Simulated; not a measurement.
# MnGa4 (Im-3m): equation of state

Method: DFT PBE, scalar-relativistic, plane waves, PAW.

These runs use a low cutoff (300 eV) and a coarse mesh on purpose, to show what cheap settings give: their numbers aren't properties of the material.

**1. The structure to begin with**

Symmetry: Im-3m, No. 229, cubic system. The conventional cell has a = 5.615 Å, b = 5.615 Å, c = 5.615 Å, α = 90.00°, β = 90.00°, γ = 90.00°. Mn (site symmetry m-3m) has 8 Ga at 2.43 Å as nearest neighbours. Ga (site symmetry -3m) is surrounded by 2 Mn at 2.43 Å.

Coordinates:

```
CELL_PARAMETERS angstrom
5.61499 0.00000 0.00000
0.00000 5.61499 0.00000
0.00000 0.00000 5.61499
ATOMIC_POSITIONS crystal
Mn 0.00000 0.00000 0.00000
Ga 0.25000 0.25000 0.75000
Ga 0.25000 0.75000 0.25000
Ga 0.75000 0.25000 0.25000
Ga 0.25000 0.25000 0.25000
Mn 0.50000 0.50000 0.50000
Ga 0.75000 0.75000 0.25000
Ga 0.75000 0.25000 0.75000
Ga 0.25000 0.75000 0.75000
Ga 0.75000 0.75000 0.75000
```

An earlier run at PBE left this cell at 17.703 Å³/atom and 0.02 GPa (4×4×4 mesh). The large moments point both ways and cancel.

Volume factors to run: 0.980, 1.020, 0.960, 1.040.

**2. At 0.980 of the relaxed volume**

Contents of input.yaml:

```yaml
crystal:
  lattice:
    - [5.5773054445, 0.0, 0.0]
    - [0.0, 5.5773054445, 0.0]
    - [0.0, 0.0, 5.5773054445]
  atoms:
    - { symbol: Mn, position: [0.0, 0.0, 0.0], spin: 1.34 }
    - { symbol: Ga, position: [0.2500016258, 0.2500016258, -0.2500016258] }
    - { symbol: Ga, position: [0.2500016258, -0.2500016258, 0.2500016258] }
    - { symbol: Ga, position: [-0.2500016258, 0.2500016258, 0.2500016258] }
    - { symbol: Ga, position: [0.2500016258, 0.2500016258, 0.2500016258] }
    - { symbol: Mn, position: [0.5, 0.5, 0.5], spin: -1.34 }
    - { symbol: Ga, position: [0.7499983742, 0.7499983742, 0.2500016258] }
    - { symbol: Ga, position: [0.7499983742, 0.2500016258, 0.7499983742] }
    - { symbol: Ga, position: [0.2500016258, 0.7499983742, 0.7499983742] }
    - { symbol: Ga, position: [0.7499983742, 0.7499983742, 0.7499983742] }
basis:
  ecutwfc: 300
  ecutrho_ratio: 4
kpoints:
  mp_grid: { grid: [4, 4, 4] }
hamiltonian:
  xc: pbe
scf:
  occupations: { method: gaussian, width: 0.05 }
output:
  forces: true
  stress: true
  eigenvalues: true
  populations: true
magnetization:
  spin_polarized: true
relax:
  f_tol: 0.01
  max_steps: 40
```

Command:

```console
$ dft run input.yaml --threads 2 --pin off --max-ram 5120MiB --backend cpu --events-out ev --progress --plain --runs-dir out
```

**Question.** How long does this run take on 2 threads of Arm Neoverse N1, shared host, and how much memory does it need?

About 32 s, with a peak of 0.55 GiB.
